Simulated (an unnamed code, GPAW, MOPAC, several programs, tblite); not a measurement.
SiSSe (Janus 1T monolayer) from semi-empirical methods to plane-wave DFT

SiSSe (Janus 1T monolayer), relaxed with r2SCAN in the unnamed code, was computed with several methods. The sheet's in-plane cell has a = 3.392 Å, b = 3.392 Å (γ = 120.0°), and its outermost atoms lie 2.73 Å apart along the normal. Around Si lie 3 S at 2.35 Å and 3 Se at 2.43 Å; around S lie 3 Si at 2.35 Å; around Se lie 3 Si at 2.43 Å. (Calculated; spin-unpolarised; the phase may be known or hypothetical.)

```
CELL_PARAMETERS angstrom
3.39239 0.00000 0.00000
-1.69620 2.93790 0.00000
0.00000 0.00000 29.17166
ATOMIC_POSITIONS crystal
Si 0.00000 0.00000 0.31020
S 0.33333 0.66667 0.35447
Se 0.66667 0.33333 0.26089
```
Two periodic directions, a and b.

Gaps and times are for a single point on this cell. Times are rough, from shared hosts (Arm Neoverse V1), and each method has its own mesh and cell size. PM6 (MOPAC), PM7 (MOPAC), GFN1-xTB (tblite), GFN2-xTB (tblite) treat a cluster of cells at its zone centre, which samples few k points: where these miss a band edge, the gap comes out too large for that reason alone. Gaps from k meshes are read at a limited set of points (mesh, symmetry points, PBE's band edges), so each method's own least gap may be somewhat smaller. xTB and the PM methods were fitted mostly to molecules, and can miss a solid's gap by electronvolts. Minimal bases can be far off for gaps. GLLB-SC's gap includes the derivative discontinuity. d marks a direct gap, i an indirect one (no mark: not told apart), a dash a value that wasn't computed or didn't pass its checks.

```
                              method              kind  gap (eV)  atoms computed  processor time
                   GFN1-xTB (tblite)     tight binding      3.90              27
                   GFN2-xTB (tblite)     tight binding      1.92              27
                         PM6 (MOPAC)    semi-empirical      4.32              27
                         PM7 (MOPAC)    semi-empirical      4.41              27
light PBE (260 eV and a coarse mesh)  light plane-wave    0.73 i               3           4.7 s
              PBE/single zeta (GPAW)       small basis    1.25 i               3
                                 PBE         semilocal    0.73 i               3            15 s
                      GLLB-SC (GPAW)   model potential      1.59               3
                              r2SCAN         semilocal    1.06 i               3            44 s
```

Against r2SCAN (1.06 eV) and with closed or daggered gaps left aside, the nearest gap at the points sampled is that of PBE/single zeta (GPAW) (+0.19 eV) and the farthest that of PM7 (MOPAC) (+3.35 eV). r2SCAN is only a yardstick of convenience: semilocal gaps usually lie below measured ones, which GLLB-SC and hybrids aim to mend.

Spin-orbit coupling is left out.
